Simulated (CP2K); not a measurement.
# PM6 run of C2H7AlFN (SMILES C[C](N)(F)[AlH2])

Aim: the vertical ionisation energy of C2H7AlFN at PM6, from 2 runs. 

The calculation is run with CP2K 2026.2.

### 1 The structure to begin with

C2H7AlFN: 12 atoms, total charge 0, spin state singlet. SMILES: `C[C](N)(F)[AlH2]`. Geometry: a rough force-field guess. This is one conformer, not always the lowest.

Bond lengths: C1–C2 1.495 Å, C2–N3 1.432 Å, C2–F4 1.400 Å, C2–Al5 2.026 Å, C1–H6 1.159 Å, C1–H7 1.068 Å, C1–H8 1.131 Å, N3–H9 1.054 Å, N3–H10 1.065 Å, Al5–H11 1.575 Å, Al5–H12 1.605 Å. Some angles: C1–C2–N3 108.3°, C1–C2–F4 114.4°, C1–C2–Al5 109.2°, N3–C2–F4 107.1°, N3–C2–Al5 110.0°, F4–C2–Al5 107.8°, C2–C1–H6 109.8°, C2–C1–H7 114.2°, C2–C1–H8 108.1°, C2–N3–H9 111.7°.

### 2 The energy at PM6

run.inp

```
&GLOBAL
  PROJECT run
  RUN_TYPE ENERGY
  PRINT_LEVEL MEDIUM
&END

&FORCE_EVAL
  METHOD QUICKSTEP
  &DFT
    # Quickstep
    &QS
      METHOD PM6
      EPS_DEFAULT 1.0E-10
      &SE
        &COULOMB
          CUTOFF [angstrom] 50
          RC_RANGE [angstrom] 0
        &END
        &EXCHANGE
          CUTOFF [angstrom] 50
          RC_RANGE [angstrom] 0
        &END
      &END
    &END
    &POISSON
      PERIODIC NONE
      POISSON_SOLVER ANALYTIC
    &END
    # self-consistent field
    &SCF
      SCF_GUESS ATOMIC
      EPS_SCF 1.0E-07
      MAX_SCF 100
      ADDED_MOS 2
      &DIAGONALIZATION
        ALGORITHM STANDARD
      &END
      &MIXING
        METHOD DIRECT_P_MIXING
        ALPHA 0.4
      &END
    &END
    # extra output
    &PRINT
      &MOMENTS
        PERIODIC F
        REFERENCE COM
        MAX_MOMENT 1
      &END
      &MO ON
        ENERGIES T
        OCCUPATION_NUMBERS T
        NDIGITS 6
        &EACH
          QS_SCF 0
        &END
        ADD_LAST NUMERIC
      &END
      &HIRSHFELD OFF
      &END
    &END
  &END
  # structure
  &SUBSYS
    # box in angstrom
    &CELL
      ABC 20.1 19.7 20
      PERIODIC NONE
    &END
    &COORD
      UNIT bohr
      C     -2.2417821     0.2760890     1.2468413
      C      0.1844373     0.6583806    -0.1496663
      N      2.2024758     0.7256548     1.6514317
      F      0.3042459     2.9088554    -1.5344576
      Al     0.7018443    -2.2451836    -2.5915704
      H     -2.6524196     2.0184165     2.5088004
      H     -2.2963952    -1.4006650     2.3687717
      H     -3.8404904     0.3331587    -0.1695084
      H      3.9580314     1.0754431     0.7759215
      H      2.0199283     2.2926157     2.9011075
      H     -1.3246980    -2.7213946    -4.7199689
      H      3.1301424    -4.0254946    -2.2232628
    &END
    &TOPOLOGY
      &CENTER_COORDINATES
      &END
    &END
  &END
&END
```

The run is started by

```sh
$ OMP_NUM_THREADS=1 cp2k.psmp run.inp > run.out
```

Standard output:

```text
CP2K| version string:                                       CP2K version 2026.2
[...]
 GLOBAL| Method name                                                        CP2K
[...]
 GLOBAL| Run type                                                         ENERGY
[...]
                             - Atoms:                                         12
[...]
                             - Spherical basis functions:                     32
[...]
 Number of electrons:                                                         30
[...]
     1 P_Mix/Diag. 0.40E+00    0.0     0.73321402       -30.8495503409 -3.08E+01
[...]
    23 DIIS/Diag.  0.77E-07    0.0     0.00000009       -38.2286559301 -1.14E-13
  *** SCF run converged in    23 steps ***
  Core-core repulsion energy [eV]:                           2253.60864433878078
  Core Hamiltonian energy [eV]:                             -1705.50549704293439
  Two-electron integral energy [eV]:                        -3176.71555626187728
  Electronic energy [eV]:                                   -3293.86327517387281
  Total energy [eV]:                                        -1040.25463083509226
  Atomic reference energy [eV]:                              1040.10570016106226
  Heat of formation [kcal/mol]:                                -3.43442320421439
[...]
 SE_DIPOLE| Moment [Debye]          0.27665157       0.45310044       0.07188952
 SE_DIPOLE| Derivative [a.u.]       0.00000000       0.00000000       0.00000000
 ENERGY| Total FORCE_EVAL ( QS ) energy [hartree]            -38.228655930133961
[...]
```

It took 0.3 s on 1 thread of Arm Neoverse V1, shared host.

### 3 The doublet cation at the same level

mol.inp

```
&GLOBAL
   PROJECT mol
   RUN_TYPE ENERGY
   PRINT_LEVEL MEDIUM
&END
&FORCE_EVAL
   METHOD QUICKSTEP
   &DFT
      CHARGE 1
      MULTIPLICITY 2
      UKS T
      &QS
         METHOD PM6
         EPS_DEFAULT 1.0E-10
         &SE
            &COULOMB
               CUTOFF [angstrom] 50
               RC_RANGE [angstrom] 0
            &END
            &EXCHANGE
               CUTOFF [angstrom] 50
               RC_RANGE [angstrom] 0
            &END
         &END
      &END
      &POISSON
         PERIODIC NONE
         POISSON_SOLVER ANALYTIC
      &END
      &SCF
         SCF_GUESS ATOMIC
         EPS_SCF 1.0E-07
         MAX_SCF 40
         &OT ON
            MINIMIZER DIIS
            PRECONDITIONER FULL_SINGLE_INVERSE
         &END
         &OUTER_SCF
            EPS_SCF 1.0E-07
            MAX_SCF 5
         &END
      &END
      &PRINT
         &MOMENTS
            PERIODIC F
            REFERENCE COM
            MAX_MOMENT 1
         &END
         &MO_CUBES
            NLUMO 3
            NHOMO -1
            WRITE_CUBE F
         &END
         &HIRSHFELD OFF
         &END
      &END
   &END
   &SUBSYS
      &CELL
         ABC [angstrom] 20.1 19.7 20
         PERIODIC NONE
      &END
      &COORD
         UNIT bohr
         C     -2.2417821     0.2760890     1.2468413
         C      0.1844373     0.6583806    -0.1496663
         N      2.2024758     0.7256548     1.6514317
         F      0.3042459     2.9088554    -1.5344576
         Al     0.7018443    -2.2451836    -2.5915704
         H     -2.6524196     2.0184165     2.5088004
         H     -2.2963952    -1.4006650     2.3687717
         H     -3.8404904     0.3331587    -0.1695084
         H      3.9580314     1.0754431     0.7759215
         H      2.0199283     2.2926157     2.9011075
         H     -1.3246980    -2.7213946    -4.7199689
         H      3.1301424    -4.0254946    -2.2232628
      &END
      &TOPOLOGY
         &CENTER_COORDINATES
         &END
      &END
   &END
&END
```

The run is started by

```sh
$ OMP_NUM_THREADS=1 cp2k.psmp mol.inp > mol.out
```

Standard output:

```text
CP2K| version string:                                       CP2K version 2026.2
[...]
 GLOBAL| Method name                                                        CP2K
[...]
 GLOBAL| Run type                                                         ENERGY
[...]
                             - Atoms:                                         12
[...]
                             - Spherical basis functions:                     32
[...]
 Number of electrons:                                                         15
[...]
     1 OT DIIS     0.80E-01    0.0     0.15676278       -31.5929778880 -3.16E+01
[...]
    39 OT DIIS     0.80E-01    0.0     0.00000006       -37.8884403734 -6.02E-12
  *** SCF run converged in    39 steps ***
  Core-core repulsion energy [eV]:                           2253.60864433878078
  Core Hamiltonian energy [eV]:                             -1654.58844709739606
  Two-electron integral energy [eV]:                        -3260.03418393563516
  Electronic energy [eV]:                                   -3284.60553906521363
  Total energy [eV]:                                        -1030.99689472643308
  Atomic reference energy [eV]:                              1040.10570016106226
  Heat of formation [kcal/mol]:                               210.05406005927293
[...]
 SE_DIPOLE| Moment [Debye]         -3.01707101      -0.50506899      -3.73714658
 SE_DIPOLE| Derivative [a.u.]       0.00000000       0.00000000       0.00000000
 *** WARNING in qs_scf_post_se.F:140 :: Printing of MO cube files not ***
 *** implemented for Semi-Empirical method.                           ***
 ENERGY| Total FORCE_EVAL ( QS ) energy [hartree]            -37.888440373385322
[...]
```

Wall time 2.6 s (1 thread of Arm Neoverse V1, shared host).

### 4 Outcome

Level: PM6.

| quantity | value |
| --- | --- |
| singlet C2H7AlFN: total energy | -38.22866 Eh |
| singlet C2H7AlFN: dipole moment | 0.54 D |
| singlet C2H7AlFN: HOMO energy | -9.91 eV |
| singlet C2H7AlFN: LUMO energy | 0.57 eV |
| singlet C2H7AlFN: HOMO–LUMO gap | 10.48 eV |
| singlet C2H7AlFN: heat of formation | -3.4 kcal/mol |
| doublet cation: total energy | -37.88844 Eh |
| doublet cation: heat of formation | 210.1 kcal/mol |
| vertical ionisation energy (to the doublet cation) | 9.258 eV |

**Reading.** Removing an electron at fixed nuclei costs 9.26 eV (213 kcal/mol). Mulliken charges (singlet C2H7AlFN) run from -0.53 on N3 to +0.41 on Al5. Mulliken charges (doublet cation) run from -0.52 on C1 to +0.52 on Al5.
